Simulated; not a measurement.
# C₂H₄AlBr, SMILES [Br][Al]1[CH2][CH2]1: vertical energies of changing the electron count

With the program's Python interface.

Notebook, run cell by cell (the value of a cell's last expression is shown):

```python
import dft as az
```

```python
def single_point(molecule, charge=0, unpaired=0):
    calc = (
        molecule.calculation()
        .basis(gaussian="def2-SVP")
        .functional("pbe")
    )
    if charge:
        calc = calc.charge(charge)
    if unpaired:
        calc = calc.spin("collinear", total=unpaired)
    return calc.run().report["free_energy_ev"]
```

```python
GEOMETRY = """
Br   -0.80870   -0.71340    3.46480
Al   -0.30400   -0.23720    1.18650
C     0.44850    0.74550   -0.36570
C    -0.14810   -0.53180   -0.77490
H     1.58880    0.69880   -0.46120
H    -0.04730    1.68590   -0.66180
H    -1.14140   -0.37790   -1.32490
H     0.50440   -1.32710   -1.11860
"""
```

```python
c2h4albr = az.Crystal.molecule()
for line in GEOMETRY.strip().splitlines():
    symbol, *xyz = line.split()
    c2h4albr = c2h4albr.atom(symbol, [float(v) for v in xyz])
```

```python
# delta-SCF style differences, no relaxation
parent = single_point(c2h4albr, 0, 0)
cation = single_point(c2h4albr, 1, 1)
print(f"E(N)   = {parent:.5f} eV")
print(f"E(N-1) = {cation:.5f} eV  (1 unpaired)")
print(f"vertical ionisation energy {cation - parent:.3f} eV")
```

    E(N)   = -78752.60706 eV
    E(N-1) = -78745.37220 eV  (1 unpaired)
    vertical ionisation energy 7.235 eV

At this unrelaxed geometry removing an electron costs 7.23 eV.

What to keep in mind:
- Total energies depend on the basis set; only differences at equal settings carry meaning.
- The geometry is a force-field or estimated start, not a minimum of this method, and the basis set is short of its limit. All parts are taken at fixed geometry, without zero-point energy. At an unrelaxed start these energies can be a whole eV from those at the minimum, and a small affinity can change sign.
- Wall time of the script: 6.7 s on 1 thread of Arm Neoverse V2 (shared host), peak memory 0.22 GiB.

(Lines on the test bed's own set-up are left out of the output.)
